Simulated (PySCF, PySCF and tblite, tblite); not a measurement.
**C4H10NSi−: a path driven as pyramidal inversion, and NMR exchange**

Aim: the barrier and rate of pyramidal inversion in C4H10NSi− (`C=C[C@H](C)N[SiH2-]`), and what it does to NMR lines.

Programs: PySCF 2.14.0 with density-fitted response routines of our own, and tblite 0.8.0. All values are computed, except where a source is named. Atoms count from 0 throughout.

### 1 The starting structure

16 atoms, charge -1, multiplicity 1; geometry from: force field or distance geometry start.

Bonds of the start (Å): C0–C1 1.32, C0–H6 1.09, C0–H7 1.09, C1–C2 1.52, C1–H8 1.10, C2–C3 1.53, C2–H9 1.10, C2–N4 1.46, C3–H10 1.11, C3–H11 1.09, C3–H12 1.09, N4–H13 1.02, N4–Si5 1.70, Si5–H14 1.48, Si5–H15 1.49.

### 2 GFN2-xTB relaxation, start minimum

The job: settings as JSON, then the geometry in Å.

```
{"job": {"xc": "GFN2-xTB", "basis": "xTB", "kind": "relax"}, "charge": -1, "multiplicity": 1}
C     -1.772700     1.597000    -0.129400
C     -1.171600     0.538700     0.393200
C     -0.066200    -0.254200    -0.274100
C     -0.568000    -1.672500    -0.539400
N      1.126600    -0.297900     0.563600
Si     2.176800     1.016100     0.841300
H     -1.520900     1.979400    -1.116500
H     -2.556600     2.122600     0.423000
H     -1.459900     0.191600     1.394500
H      0.161900     0.188000    -1.250200
H     -0.808100    -2.202900     0.402600
H     -1.474700    -1.680800    -1.149500
H      0.186900    -2.266400    -1.049300
H      1.706200    -1.082600     0.256700
H      2.762500     1.357500    -0.472600
H      3.270200     0.475300     1.694800
```

The run is started by

```console
> OMP_NUM_THREADS=1 python ens_run.py task.json out
```

The driver reads the study from task.json and runs its stages one after another.

Output:

```text
step      E/eV     max force
  0    -500.43754    2.398
  1    -500.56702    1.329
  2    -500.62960    0.943
  3    -500.67755    0.604
  4    -500.69495    0.478
  5    -500.70991    0.382
  6    -500.72362    0.406
  7    -500.73650    0.398
  8    -500.74832    0.268
  9    -500.75596    0.213
 10    -500.76176    0.238
 11    -500.76897    0.258
 12    -500.77939    0.375
 13    -500.79466    0.421
 14    -500.81477    0.464
 15    -500.83783    0.362
 16    -500.86126    0.445
 17    -500.88552    0.455
 18    -500.90939    0.478
 19    -500.93241    0.433
 20    -500.95603    0.381
 21    -500.97238    0.385
 22    -500.98054    0.477
 23    -500.99288    0.288
 24    -501.00287    0.284
 25    -501.01662    0.276
 26    -501.02293    0.172
 27    -501.02612    0.122
 28    -501.02846    0.110
 29    -501.03180    0.152
 30    -501.03547    0.152
 31    -501.03854    0.112
 32    -501.04070    0.116
 33    -501.04273    0.116
 34    -501.04511    0.135
 35    -501.04761    0.104
 36    -501.04995    0.122
 37    -501.05243    0.127
 38    -501.05568    0.153
 39    -501.05961    0.150
 40    -501.06343    0.137
 41    -501.06666    0.122
 42    -501.06939    0.109
 43    -501.07211    0.119
 44    -501.07473    0.113
 45    -501.07693    0.102
 46    -501.07908    0.139
 47    -501.08177    0.186
 48    -501.08487    0.183
 49    -501.08747    0.126
 50    -501.08913    0.093
 51    -501.09024    0.071
 52    -501.09122    0.087
 53    -501.09207    0.080
 54    -501.09270    0.067
 55    -501.09318    0.050
 56    -501.09364    0.062
 57    -501.09413    0.067
 58    -501.09460    0.061
 59    -501.09499    0.045
 60    -501.09529    0.036
 61    -501.09550    0.029
 62    -501.09565    0.028
 63    -501.09579    0.027
 64    -501.09592    0.027
 65    -501.09602    0.023
 66    -501.09609    0.022
 67    -501.09615    0.019
 68    -501.09623    0.022
 69    -501.09634    0.021
 70    -501.09644    0.021
 71    -501.09651    0.022
 72    -501.09657    0.020
 73    -501.09663    0.017
 74    -501.09669    0.016
 75    -501.09674    0.013
 76    -501.09677    0.013
 77    -501.09681    0.013
 78    -501.09685    0.013
 79    -501.09689    0.015
 80    -501.09693    0.015
 81    -501.09697    0.019
 82    -501.09703    0.019
 83    -501.09709    0.016
 84    -501.09714    0.013
 85    -501.09718    0.012
 86    -501.09720    0.013
 87    -501.09723    0.013
 88    -501.09726    0.011
 89    -501.09729    0.009
 90    -501.09730    0.009
 91    -501.09732    0.009
 92    -501.09733    0.008
 93    -501.09735    0.010
 94    -501.09737    0.011
 95    -501.09739    0.010
 96    -501.09740    0.009
 97    -501.09741    0.005
 98    -501.09742    0.005
 99    -501.09742    0.005
100    -501.09743    0.005
101    -501.09743    0.004
102    -501.09744    0.004
103    -501.09744    0.004
104    -501.09744    0.004
105    -501.09744    0.004
106    -501.09745    0.004
107    -501.09745    0.003
108    -501.09745    0.003
```

The energy fell by 0.660 eV, and the atoms moved 0.43 Å (root mean square).

### 3 Relaxed scan, inversion

The job: settings as JSON, then the geometry in Å.

```
{"job": {"xc": "GFN2-xTB", "basis": "xTB", "coordinate": [["t", [15, 4, 14, 5], 0.3333333333333333], ["t", [4, 14, 15, 5], 0.3333333333333333], ["t", [14, 15, 4, 5], 0.3333333333333333]], "kind": "drive"}, "charge": -1, "multiplicity": 1}
C     -1.518440     1.549199    -0.205143
C     -0.725839     0.614285     0.413249
C      0.030639    -0.418358    -0.384361
C     -0.719427    -1.758189    -0.467066
N      1.285917    -0.550633     0.290970
Si     1.612354     1.006311     1.014733
H     -1.263752     1.914254    -1.191172
H     -2.150795     2.204674     0.377890
H     -1.056291     0.245783     1.377864
H      0.149987    -0.039184    -1.423521
H     -0.847412    -2.163591     0.535431
H     -1.699550    -1.613380    -0.920017
H     -0.157904    -2.480760    -1.063095
H      1.984336    -1.072218    -0.235085
H      2.272641     1.885018    -0.014909
H      2.795937     0.685733     1.882820
```

Output:

```text
point  coordinate     E/eV
  0    -34.300     -501.01604
  1    -24.000     -500.84450
  2    -13.200     -500.65117
  3     -2.300     -500.45670
  4      9.500     -500.27912
  5     23.500     -500.36588
  6     34.800     -500.56366
  7     44.100     -500.70529
```

The highest point is number 4, 17.0 kcal/mol above the first.

### 4 Nudged elastic band, leg 1

The job, as its differences from that of step 3:

```diff
@@ -1,2 +1,2 @@
-{"job": {"xc": "GFN2-xTB", "basis": "xTB", "coordinate": [["t", [15, 4, 14, 5], 0.3333333333333333], ["t", [4, 14, 15, 5], 0.3333333333333333], ["t", [14, 15, 4, 5], 0.3333333333333333]], "kind": "drive"}, "charge": -1, "multiplicity": 1}
+{"job": {"xc": "GFN2-xTB", "basis": "xTB", "kind": "neb"}, "charge": -1, "multiplicity": 1}
 C     -1.518440     1.549199    -0.205143
```

Output:

```text
image   E - E0 / eV
  0       0.0000
  1       0.0429
  2       0.3811
  3       0.4759
  4       0.4312
  5       0.3931
  6       0.3820
```

The highest point is number 3, 11.0 kcal/mol above the first.

### 5 Saddle search, leg 1

The job: settings as JSON, then the geometry in Å.

```
{"job": {"xc": "GFN2-xTB", "basis": "xTB", "kind": "saddle"}, "charge": -1, "multiplicity": 1}
C     -1.161724     1.726005    -0.129250
C     -0.828044     0.516370     0.308866
C     -0.035599    -0.461406    -0.479625
C     -0.655979    -1.867338    -0.327460
N      1.357493    -0.494447    -0.057993
Si     2.253819     0.757250     0.801168
H     -0.930743     2.045519    -1.134558
H     -1.662477     2.450803     0.495379
H     -1.042852     0.225786     1.329148
H     -0.107760    -0.177699    -1.554786
H     -0.530307    -2.201406     0.700929
H     -1.720165    -1.850096    -0.572711
H     -0.155023    -2.580253    -0.982652
H      1.911011    -0.947907    -0.773325
H      1.767375     2.080514     0.247040
H      1.540977     0.778306     2.129829
```

Output:

```text
step      E/eV     max force
  0    -500.62156   0.0448
  1    -500.62285   0.0911
  2    -500.62376   0.0366
  3    -500.62379   0.0352
  4    -500.62076   0.0984
  5    -500.62280   0.0378
  6    -500.62169   0.0168
  7    -500.61993   0.0277
  8    -500.61817   0.0308
  9    -500.61648   0.0344
 10    -500.61467   0.0369
 11    -500.61357   0.0255
 12    -500.61149   0.0550
 13    -500.61294   0.0142
 14    -500.61180   0.0220
 15    -500.61075   0.0224
 16    -500.60993   0.0175
 17    -500.60893   0.0416
 18    -500.60953   0.0097
 19    -500.60903   0.0162
 20    -500.60861   0.0166
 21    -500.60834   0.0121
 22    -500.60812   0.0313
 23    -500.60823   0.0055
 24    -500.60814   0.0103
 25    -500.60812   0.0083
 26    -500.60812   0.0000
lowest wavenumbers (cm-1): -78.3 49.5 182.1 213.6 224.7 271.5
```

Point group C1; 1 imaginary mode, 78i cm⁻¹, carried by N4, H13, C3, Si5. It was not shown to link both ends.

### 6 Saddle search, leg 1

The job: settings as JSON, then the geometry in Å.

```
{"job": {"xc": "GFN2-xTB", "basis": "xTB", "kind": "saddle"}, "charge": -1, "multiplicity": 1}
C     -1.317901     1.577921    -0.150796
C     -0.437788     0.632193     0.410151
C      0.074217    -0.490532    -0.466900
C     -0.738612    -1.792161    -0.399745
N      1.404424    -0.662019     0.053511
Si     1.789938     0.873471     0.781986
H     -1.118507     1.943201    -1.155550
H     -1.756412     2.326119     0.503474
H     -0.754753     0.258152     1.384951
H      0.084501    -0.151881    -1.522857
H     -0.747485    -2.159303     0.626090
H     -1.763345    -1.614412    -0.722107
H     -0.294714    -2.560553    -1.038343
H      2.048889    -1.144879    -0.564253
H      1.842380     2.112067     0.037530
H      1.685169     0.852617     2.222856
```

Output:

```text
step      E/eV     max force
  0    -500.27912   0.7134
  1    -500.26907   0.1344
  2    -500.27496   0.1079
  3    -500.27508   0.1094
  4    -500.27452   0.1843
  5    -500.27540   0.0057
  6    -500.27540   0.0000
lowest wavenumbers (cm-1): -576.6 109.2 183.4 200.0 254.8 303.2
```

Point group C1; 1 imaginary mode, 577i cm⁻¹, carried by H15, H14, Si5, C1. Steps downhill from it reached both ends.

### 7 Shieldings, start: PBE0/pcSseg-1 in chloroform

The job: settings as JSON, then the geometry in Å.

```
{"job": {"kind": "nmr", "xc": "PBE0", "basis": "pcSseg-1", "solvent": "chloroform", "pop": false}, "charge": -1, "multiplicity": 1}
C     -1.518440     1.549199    -0.205143
C     -0.725839     0.614285     0.413249
C      0.030639    -0.418358    -0.384361
C     -0.719427    -1.758189    -0.467066
N      1.285917    -0.550633     0.290970
Si     1.612354     1.006311     1.014733
H     -1.263752     1.914254    -1.191172
H     -2.150795     2.204674     0.377890
H     -1.056291     0.245783     1.377864
H      0.149987    -0.039184    -1.423521
H     -0.847412    -2.163591     0.535431
H     -1.699550    -1.613380    -0.920017
H     -0.157904    -2.480760    -1.063095
H      1.984336    -1.072218    -0.235085
H      2.272641     1.885018    -0.014909
H      2.795937     0.685733     1.882820
```

Output:

```text
coarse grid: 13232 points
cycle   1  E = -502.1564116590  dE =  4.609e-01  |g| = 5.677e-01  |ddm| = 3.625e+00
cycle   2  E = -502.1050990997  dE =  5.131e-02  |g| = 7.461e-01  |ddm| = 1.875e+00
cycle   3  E = -502.2483053131  dE = -1.432e-01  |g| = 7.526e-02  |ddm| = 1.082e+00
cycle   4  E = -502.2497376079  dE = -1.432e-03  |g| = 2.978e-02  |ddm| = 1.363e-01
cycle   5  E = -502.2499243633  dE = -1.868e-04  |g| = 7.501e-03  |ddm| = 3.217e-02
cycle   6  E = -502.2499393115  dE = -1.495e-05  |g| = 3.761e-03  |ddm| = 1.578e-02
cycle   7  E = -502.2499430449  dE = -3.733e-06  |g| = 9.434e-04  |ddm| = 6.012e-03
final grid: 121472 points
cycle   8  E = -502.2837672156  dE = -2.718e-05  |g| = 8.091e-03  |ddm| = 2.643e-02
cycle   9  E = -502.2837517077  dE =  1.551e-05  |g| = 1.111e-02  |ddm| = 2.310e-02
cycle  10  E = -502.2837842174  dE = -3.251e-05  |g| = 1.017e-03  |ddm| = 1.416e-02
cycle  11  E = -502.2837844494  dE = -2.320e-07  |g| = 2.519e-04  |ddm| = 1.162e-03
cycle  12  E = -502.2837844632  dE = -1.380e-08  |g| = 1.075e-04  |ddm| = 4.343e-04
cycle  13  E = -502.2837844665  dE = -3.253e-09  |g| = 2.858e-05  |ddm| = 1.681e-04
cycle  14  E = -502.2837844667  dE = -2.161e-10  |g| = 7.744e-06  |ddm| = 4.313e-05
converged SCF energy = -502.2837844667

GIAO shielding tensors (ppm)
atom      isotropic    diamagn.    paramagn.     s11        s22        s33       span
  0 C       97.938     252.108    -154.170     12.593    121.883    159.339    146.746
  1 C       45.022     249.765    -204.744    -79.087     68.587    145.564    224.651
  2 C      120.815     242.654    -121.839    106.220    111.487    144.738     38.518
  3 C      155.984     246.755     -90.772    136.422    145.327    186.201     49.779
  4 N      231.303     319.047     -87.744    185.854    233.086    274.968     89.114
  5 Si     414.705     878.773    -464.068    309.778    427.309    507.027    197.249
  6 H       27.720      31.850      -4.130     24.455     26.815     31.890      7.435
  7 H       28.638      30.125      -1.487     25.758     26.551     33.606      7.848
  8 H       25.462      30.779      -5.317     21.156     27.030     28.200      7.044
  9 H       27.693      32.156      -4.462     24.710     27.501     30.868      6.158
 10 H       30.977      29.999       0.977     28.308     29.487     35.135      6.827
 11 H       30.525      29.667       0.858     26.143     28.954     36.479     10.336
 12 H       30.548      29.843       0.705     27.197     28.281     36.164      8.967
 13 H       31.702      32.838      -1.136     22.477     30.705     41.923     19.446
 14 H       27.247      30.973      -3.726     21.785     25.883     34.075     12.290
 15 H       26.731      31.071      -4.340     23.397     25.332     31.463      8.066
```

It took 15 s on 1 thread of Arm Neoverse V2, shared host; peak memory 0.85 GiB.

In short: HOMO -2.70 eV, LUMO 1.11 eV.

(Part 1 of 2 ends here.)
